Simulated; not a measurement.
Working through vertical energies of changing the electron count of CH4F2SSn, SMILES [CH3][Sn]([F])([F])[SH]

Program: an electronic-structure code, Python API.

The script reads `ch4f2ssn.xyz`:
```text
9

C    -0.91520   -0.76230   -0.64680
Sn    0.89010    0.06870    0.06140
F     1.56530   -1.09360    1.43310
F     2.23810    0.19300   -1.40710
S     0.52250    2.26780    0.95950
H    -0.79740   -1.71550   -1.07800
H    -1.66210   -0.77370    0.18270
H    -1.32630   -0.03420   -1.45650
H    -0.42650    1.80350    1.93460
```

Run as a notebook:

In [1]:
```python
from dataclasses import dataclass

import dft as az
```

In [2]:
```python
@dataclass
class RunConfig:
    basis_set: str = "def2-SVPD"
    functional: str = "r2scan0"


opts = RunConfig()
```

In [3]:
```python
def total_energy(molecule, charge=0, unpaired=0):
    calc = (
        molecule.calculation()
        .basis(gaussian=opts.basis_set)
        .functional(opts.functional)
    )
    if charge:
        calc = calc.charge(charge)
    if unpaired:
        calc = calc.spin("collinear", total=unpaired)
    return calc.run().report["free_energy_ev"]

system = az.Crystal.molecule_from_extxyz("ch4f2ssn.xyz")
```

In [4]:
```python
# delta-SCF style differences, no relaxation
parent = total_energy(system, 0, 0)
cation = total_energy(system, 1, 1)
print(f"E(N)   = {parent:.5f} eV")
print(f"E(N-1) = {cation:.5f} eV  (1 unpaired)")
print(f"vertical ionisation energy {cation - parent:.3f} eV")
anion = total_energy(system, -1, 1)
print(f"E(N+1) = {anion:.5f} eV  (1 unpaired)")
print(f"vertical electron affinity {parent - anion:.3f} eV" + ("" if anion < parent else " (unbound in this basis)"))
print(f"fundamental gap IP - EA = {cation + anion - 2 * parent:.3f} eV")
```
```text
E(N)   = -23193.86319 eV
E(N-1) = -23183.50510 eV  (1 unpaired)
vertical ionisation energy 10.358 eV
E(N+1) = -23194.27591 eV  (1 unpaired)
vertical electron affinity 0.413 eV
fundamental gap IP - EA = 9.945 eV
```

At this unrelaxed geometry removing an electron costs 10.36 eV and adding one releases 0.41 eV.

Notes:
- Total energies depend on the basis set; only differences at equal settings carry meaning.
- The geometry is a force-field or estimated start, not a minimum of this method, and the basis set is short of its limit. All parts are taken at fixed geometry, without zero-point energy. At an unrelaxed start these energies can be a whole eV from those at the minimum, and a small affinity can change sign.
- def2 sets replace the cores of elements past krypton by effective core potentials.
- The whole script took 55 s on 1 thread of Intel(R) Xeon(R) Platinum 8488C (Sapphire Rapids), on a shared host, peak memory 0.68 GiB.

(Lines on the test bed's own set-up are left out of the output.)
